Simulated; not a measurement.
# Zr3AlN: a trial structure relaxed, part 3 of 3

Where does Zr3AlN go from the start given, KNbO3 type (P4mm, No. 99)?

DFT PBE, scalar-relativistic, plane waves, PAW. The steps go on from the part before.

## (4) Relaxing cell and atoms

The input, input.yaml:

```yaml
crystal:
  lattice:
    - [4.4628601506, 0.0, 0.0]
    - [0.0, 4.4628601506, 0.0]
    - [0.0, 0.0, 4.4628601506]
  atoms:
    - { symbol: Zr, position: [0.5, 0.5, 0.0] }
    - { symbol: Zr, position: [0.5, 0.0, 0.5] }
    - { symbol: Zr, position: [0.0, 0.5, 0.5] }
    - { symbol: Al, position: [0.0, 0.0, 0.0] }
    - { symbol: "N", position: [0.5, 0.5, 0.5] }
basis:
  ecutwfc: 420
kpoints:
  mp_grid: { grid: [8, 8, 8] }
hamiltonian:
  xc: pbe
scf:
  occupations: { method: gaussian, width: 0.1 }
output:
  forces: true
  stress: true
  eigenvalues: true
relax:
  adjacent_minimum: "off"
  f_tol: 0.01
  max_steps: 80
  cell: { stress_tol: 0.05 }
```

Run with:

```bash
> dft run input.yaml --threads 1 --pin off --max-ram 2560MiB --backend cpu --events-out ev --progress --plain --runs-dir out
```

Standard output, shortened:

```text
Warning: RAYON_NUM_THREADS=1 ignored (pool sized by the plan → 1); use --threads N
[...]
Pseudopotentials: kind: paw
Pseudopotential: Zr, paw, valence charge 12, recommended cutoff 420 eV (normal), Zr.paw
Pseudopotential: Al, paw, valence charge 3, recommended cutoff 420 eV (normal), Al.paw
Pseudopotential: N, paw, valence charge 5, recommended cutoff 420 eV (normal), N.paw
Functional definition: PBE
[...]
Crystal: 5 atoms, lattice volume = 88.887 Å³
[...]
  F+E_penalty+E_count = -13477.41770271 eV   max|allowed force component| = 2.555e-29 eV/Å   (the final SCF, on the basis selected at the relaxed cell)
  cell:  # Å, volume = 88.8873 Å³
    - [4.4628601506, 0.0, 0.0]
    - [0.0, 4.4628601506, 0.0]
    - [0.0, 0.0, 4.4628601506]
  atoms:
    - { symbol: Zr, position: [0.5, 0.5, 0.0] }
    - { symbol: Zr, position: [0.5, 0.0, 0.5] }
    - { symbol: Zr, position: [0.0, 0.5, 0.5] }
    - { symbol: Al, position: [0.0, 0.0, 0.0] }
    - { symbol: N, position: [0.5, 0.5, 0.5] }
```

Wall time 10 s (1 thread of Arm Neoverse V2, shared host); peak memory 0.38 GiB.

Relaxation path:

| step | E - E(step 1) (eV/cell) | largest force component (eV/Å) | pressure (GPa) | volume (Å³) |
| --- | --- | --- | --- | --- |
| 1 | 0.0000 | 0.0000 | 0.04 | 88.89 |
| 2 | 0.0000 | 0.0000 | 0.04 | 88.89 |

Step 1 is the start. Step 2 repeats the geometry before it on a plane-wave basis chosen anew for that cell, so its energy need not be comparable with the rows above.

|  | before | after | change |
| --- | --- | --- | --- |
| a (Å) | 4.463 | 4.463 | 0.0 % |
| b (Å) | 4.463 | 4.463 | 0.0 % |
| c (Å) | 4.463 | 4.463 | 0.0 % |
| volume (Å³/atom) | 17.78 | 17.78 | 0.0 % |
| shortest distance (Å) | 2.231 | 2.231 | 0.0 % |
| space group (0.01 Å) | Pm-3m | Pm-3m | same |

The run keeps the 48 symmetry operations of the start, so it could not have lowered the symmetry.

## (5) Changing settings: mp_grid.shift [0.5, 0.5, 0.5], hubbard.sites [{species: Zr, l: d, u_eff: 3.0}], hubbard.double_counting fll, mixing.algorithm broyden, mixing.beta 0.3, mixing.ndim 2

Changes to input.yaml since step 4:

```diff
@@ -14,15 +14,12 @@
 kpoints:
-  mp_grid: { grid: [8, 8, 8] }
+  mp_grid: { grid: [8, 8, 8], shift: [0.5, 0.5, 0.5] }
 hamiltonian:
   xc: pbe
+  hubbard: { sites: [{ species: Zr, l: d, u_eff: 3.0 }], double_counting: fll }
 scf:
   occupations: { method: gaussian, width: 0.1 }
+  mixing: { algorithm: broyden, beta: 0.3, ndim: 2 }
 output:
   forces: true
+  eigenvalues: true
   stress: true
-  eigenvalues: true
-relax:
-  adjacent_minimum: "off"
-  f_tol: 0.01
-  max_steps: 80
-  cell: { stress_tol: 0.05 }
```

Run with:

```bash
> dft run input.yaml --threads 1 --pin off --max-ram 2560MiB --backend cpu --events-out ev --progress --plain --runs-dir out
```

Standard output, shortened:

```text
Warning: RAYON_NUM_THREADS=1 ignored (pool sized by the plan → 1); use --threads N
Zr: projections on atomic orbitals take those of the free atom [Ar 3d10] 4s2 4p6 4d2 5s2, of charge +0.00 (hamiltonian.pseudopotentials.projection_atoms); the dataset's partial waves leave at most 4.4e-6 of an orbital's norm unspanned inside its sphere
[...]
  atom   3  Zr     0.00000000     0.00000000     0.00000000
  atom   4  Al    -0.00000000     0.00000000     0.00000000
  atom   5  N      0.00000000    -0.00000000     0.00000000
[...]
--- Stress (GPa, compression-positive) ---
        3.003500       0.000000       0.000000
        0.000000       3.003500       0.000000
        0.000000       0.000000       3.003500
  P = ⅓ Tr σ = 3.0035 GPa (30.035 kbar)
--- Band table (eV; the first three rows and the last of 20) ---
[... band rows left out ...]
[...]
Occupation matrices written to <dir>
```

It took 5 s on 1 thread of Arm Neoverse V2, shared host; peak memory 0.38 GiB.

```tsv
run	ending	energy change	pressure (GPa)	gap (eV)	force (eV/Å)	cycles	time
step 4	converged	0	0.0	0.00	0.00	-	10 s
variant	converged	+1.91 eV/atom (Hubbard term changed: no physical gain or loss)	3.0	0.00	0.00	11	5 s
```

Changing the k-point mesh, Hubbard U, double counting of the Hubbard term and mixing moves the energy by +1.91 eV/atom, and the pressure goes from 0.0 to 3.0 GPa. Mixing only sets the path, so the shift comes from the other change. The U term adds an energy of its own, so the shift says nothing about which run is better.

## (6) Results

This closing draws on all 3 parts. Changes of volume or cell count from the first structure of part 1.

Formation energies count from the elements, computed with the same settings in runs not shown here.

```
                          quantity                                                                      value
                              cell  a = 4.463 Å, b = 4.463 Å, c = 4.463 Å, α = 90.00°, β = 90.00°, γ = 90.00°
                       space group                                                            Pm-3m (No. 221)
                            volume                                                              17.78 Å³/atom
                   gap on the mesh                                                               none (metal)
formation energy from the elements                                                             -0.877 eV/atom
```

The structure ended in another space group than at the start: P4mm to Pm-3m. With -0.88 eV/atom it lies under the elements, which doesn't yet make it stable against other compounds of them.
